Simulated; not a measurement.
# Mn2CrF6: what a guessed cell relaxes into

Where does this trial cell of Mn2CrF6 go when cell and atoms are let free?

Computed with an electronic-structure code (DFT PBE, scalar-relativistic, plane waves, PAW, unless a step's input says otherwise).

## (1) The structure to begin with

Symmetry: Fm-3m, No. 225, cubic system. Conventional cell: a = 7.586 Å, b = 7.586 Å, c = 7.586 Å, α = 90.00°, β = 90.00°, γ = 90.00°. Mn (site symmetry -43m) has 6 F at 1.90 Å in its first shell of neighbours. Around Cr (site symmetry m-3m) lie 12 F at 2.68 Å. F (site symmetry mmm) has 2 Mn at 1.90 Å and 2 Cr at 2.68 Å in its first shell of neighbours.

Structure file:

```
Mn Cr F
1.0
     0.00000    3.79305    3.79305
     3.79305    0.00000    3.79305
     3.79305    3.79305    0.00000
Mn Cr F
2 1 6
Direct
  0.25000 0.25000 0.25000
  0.75000 0.75000 0.75000
  0.00000 0.00000 0.00000
  0.50000 0.00000 0.00000
  0.00000 0.50000 0.50000
  0.00000 0.50000 0.00000
  0.50000 0.00000 0.50000
  0.00000 0.00000 0.50000
  0.50000 0.50000 0.00000
```

A structure generator made this guess: random cell by space group and Wyckoff sites (Fm-3m, No. 225). The dimensions are guesses.

## (2) A first look at the guess

The input, input.yaml:

```yaml
crystal:
  lattice:
    - [0.0, 3.79305426, 3.79305426]
    - [3.79305426, 0.0, 3.79305426]
    - [3.79305426, 3.79305426, 0.0]
  atoms:
    - { symbol: Mn, position: [0.25, 0.25, 0.25], spin: 4.0 }
    - { symbol: Mn, position: [0.75, 0.75, 0.75], spin: 4.0 }
    - { symbol: Cr, position: [0.0, 0.0, 0.0], spin: 3.0 }
    - { symbol: F, position: [0.5, 0.0, 0.0] }
    - { symbol: F, position: [0.0, 0.5, 0.5] }
    - { symbol: F, position: [0.0, 0.5, 0.0] }
    - { symbol: F, position: [0.5, 0.0, 0.5] }
    - { symbol: F, position: [0.0, 0.0, 0.5] }
    - { symbol: F, position: [0.5, 0.5, 0.0] }
basis:
  ecutwfc: 420
kpoints:
  mp_grid: { grid: [4, 4, 4] }
hamiltonian:
  xc: pbe
scf:
  occupations: { method: gaussian, width: 0.1 }
  lower_state_search: "off"
output:
  forces: true
  stress: true
  eigenvalues: true
  populations: true
magnetization:
  spin_polarized: true
```

Started as:

```console
dft run input.yaml --threads 1 --pin off --max-ram 2560MiB --backend cpu --events-out ev --progress --plain --runs-dir out
```

Log:

```text
[... 50 lines left out ...]
SCF 1 converged in 17 iterations: F = -16025.431404 eV  dr2 = 5.64e-10
SCF converged after 17 iterations
Magnetization: 13.9998 μB (49.9999 up, 36.0001 down)
Absolute magnetization: 14.0001 μB (∫|ρ↑−ρ↓|, with the PAW one-centre terms)
Spin contamination: 0.0248 ħ² per cell (⟨S²⟩ above its minimum at these occupations)
Per-site moments (μB) at R_I (Å): [(3.631377559736522, 0.782317441125), (3.631377559736522, 0.782317441125), (4.287006798070441, 1.1063639353199903), (0.09743087520762997, 0.782317441125), (0.09743087520762979, 0.782317441125), (0.0974308752076299, 0.782317441125), (0.09743087520763005, 0.782317441125), (0.09743087520763052, 0.782317441125), (0.09743087520763051, 0.782317441125)]
Free energy (F): -16025.431404 eV
Harris-Foulkes:  -16025.431404 eV  (|F-HF|=8.37e-10)
Internal energy: -16025.417925 eV  (E = F + TS)
E sigma→0 (E₀):  -16025.424664 eV
Entropy (-TS):   -0.013479 eV (-1.498 meV/atom)
Fermi energy:    9.270156 eV
--- Per-component energies (eV) ---
  E_band       = -1110.596257
  E_kinetic    = 2195.227459
  E_local      = -10736.431902  (includes V_loc(G=0)·N_el)
  E_nonlocal   = 1041.909085
  E_hartree    = 4364.751664
  E_xc         = -839.915141
  E_vxc        = -1074.920848  (∫ρ·V_xc dr)
  E_paw        = -5022.088393  (= ΣΔE_a)
  E_vpaw       = -1265.895992  (= ΣTr[D̂ρ^β])
  E_aug_tail   = 0.012663  (compensation charges beyond the density's cutoff)
  E_ewald      = -7028.883361
  E_smearing   = -0.013479  (= −TS)
  E_closure    = -0.000000  (closes the sum)
  Σ components = -16025.431404   (vs F -16025.431404, Δ=0.00e0)
--- Forces (eV/Å), atoms counted from 1 ---
  atom   1  Mn    -0.00000000     0.00000000     0.00000000
  atom   2  Mn     0.00000000     0.00000000    -0.00000000
  atom   3  Cr    -0.00000000     0.00000000    -0.00000000
  atom   4  F      0.00000000     0.00000000     0.00000000
  atom   5  F      0.00000000     0.00000000     0.00000000
  atom   6  F      0.00000000    -0.00000000     0.00000000
  atom   7  F      0.00000000    -0.00000000     0.00000000
  atom   8  F      0.00000000     0.00000000    -0.00000000
  atom   9  F      0.00000000    -0.00000000     0.00000000
  max |Σ_I F_I| component: 2.89e-19 eV/Å
--- Stress (GPa, compression-positive) ---
       23.990211      -0.000000       0.000000
        0.000000      23.990211      -0.000000
       -0.000000       0.000000      23.990211
  P = ⅓ Tr σ = 23.9902 GPa (239.902 kbar)
--- Band table (eV; the first three rows and the last of 16) ---
  k-point 0 ↑: bands = ["-73.3976", "-73.3971", "-62.3275", "-42.1934", "-42.1934", "-42.1934", "-42.1828", "-42.1828", "-42.1828", "-33.8187", "-33.8187", "-33.8187", "-17.3779", "-16.5720", "-16.5720", "-16.5538", "-16.5538", "-16.5538", "-1.3039", "-0.3765", "-0.3765", "0.0671", "0.0671", "0.0671", "0.5308", "0.5308", "0.5308", "2.6210", "2.6210", "2.6210", "2.8061", "2.8061", "2.8061", "3.4391", "3.4391", "3.4391", "5.3803", "5.3803", "5.3803", "6.7322", "6.7322", "6.9138", "6.9138", "6.9138", "8.7073", "8.7073", "8.7571", "8.7571", "8.7571", "8.9408", "9.9012", "9.9012", "14.3760", "17.0918", "17.0918", "17.0918", "18.2607", "18.6022", "18.6022"]
  k-point 1 ↑: bands = ["-73.3976", "-73.3971", "-62.3275", "-42.1918", "-42.1918", "-42.1918", "-42.1843", "-42.1843", "-42.1843", "-33.8189", "-33.8188", "-33.8188", "-17.2636", "-16.6816", "-16.5698", "-16.5698", "-16.5568", "-16.5568", "-0.9870", "-0.2138", "-0.2138", "0.0554", "0.2438", "0.2438", "0.4505", "0.5535", "0.5535", "2.1087", "2.1087", "2.1266", "2.6545", "2.6545", "2.7129", "3.2233", "3.2233", "3.3348", "5.6893", "5.7385", "5.7385", "6.7186", "6.7527", "6.7527", "7.2699", "7.2699", "8.7623", "8.7623", "8.8093", "8.9231", "8.9231", "9.4640", "9.4640", "9.7914", "14.2222", "16.1289", "16.4976", "16.4976", "18.0455", "19.0515", "19.0515"]
  k-point 2 ↑: bands = ["-73.3974", "-73.3974", "-62.3275", "-42.1881", "-42.1881", "-42.1881", "-42.1881", "-42.1881", "-42.1881", "-33.8191", "-33.8188", "-33.8188", "-16.9835", "-16.9753", "-16.5649", "-16.5649", "-16.5623", "-16.5623", "-0.4118", "-0.2639", "0.1039", "0.1039", "0.1638", "0.1638", "0.7001", "1.0557", "1.0557", "1.2207", "1.2207", "1.2427", "2.6636", "2.6636", "2.8564", "2.9250", "2.9250", "3.1793", "6.2360", "6.2474", "6.3034", "6.3034", "6.3343", "6.3343", "8.3763", "8.3763", "8.3917", "8.3917", "8.8197", "8.8197", "8.8431", "9.1371", "9.1371", "11.1090", "13.0053", "16.1004", "16.1004", "16.8476", "17.3504", "18.8086", "18.8086"]
  k-point 7 ↓: bands = ["-68.7019", "-68.7019", "-57.9293", "-37.6249", "-37.6248", "-37.6145", "-37.6145", "-37.6042", "-37.6042", "-29.4676", "-29.4676", "-29.4673", "-16.7540", "-16.7540", "-16.3631", "-16.3591", "-16.3514", "-16.3514", "-0.0941", "-0.0941", "0.7240", "0.7240", "0.7663", "1.1466", "1.1871", "1.2825", "2.0592", "2.0592", "2.1419", "2.3047", "2.4125", "2.6141", "2.6141", "2.7503", "3.1380", "3.3973", "9.9812", "10.0002", "10.3977", "10.3977", "10.6291", "10.6716", "11.0702", "11.0702", "12.4773", "12.4773", "12.7456", "12.7909", "12.8499", "12.8499", "13.0937", "13.5119", "15.0863", "15.3517", "15.3517", "17.9296", "19.5994", "20.7676", "20.7676"]
--- Löwdin populations: 9 sites ---
  site symbol       q [e]    m [muB]
     0     Mn     13.5498     4.1680
     1     Mn     13.5498     4.1680
     2     Cr     13.2593     4.8240
     3      F      7.5652     0.1266
     4      F      7.5652     0.1266
     5      F      7.5652     0.1266
     6      F      7.5652     0.1266
     7      F      7.5652     0.1266
     8      F      7.5652     0.1266
  spilling = 0.002907 (of n_electrons = 86.000000)
```

It took 8.4 s on 1 thread of Intel Xeon 6975P-C (Granite Rapids), shared host; peak memory 0.44 GiB.

Site by site:

```csv
atom,moment in the atom's sphere (μB),Löwdin electrons
Mn1,3.63,13.55
Mn2,3.63,13.55
Cr3,4.29,13.26
F4,0.10,7.57
F5,0.10,7.57
F6,0.10,7.57
F7,0.10,7.57
F8,0.10,7.57
F9,0.10,7.57
```

The Löwdin counts miss 0.25 of the 86 electrons, which the atomic orbitals do not span, so they are no charges.

Read-out: pressure 24.0 GPa, largest force 0.00 eV/Å, gap on this mesh none (metal). A guess like this is first relaxed loosely on the coarse mesh.

[end of part 1 of 4]
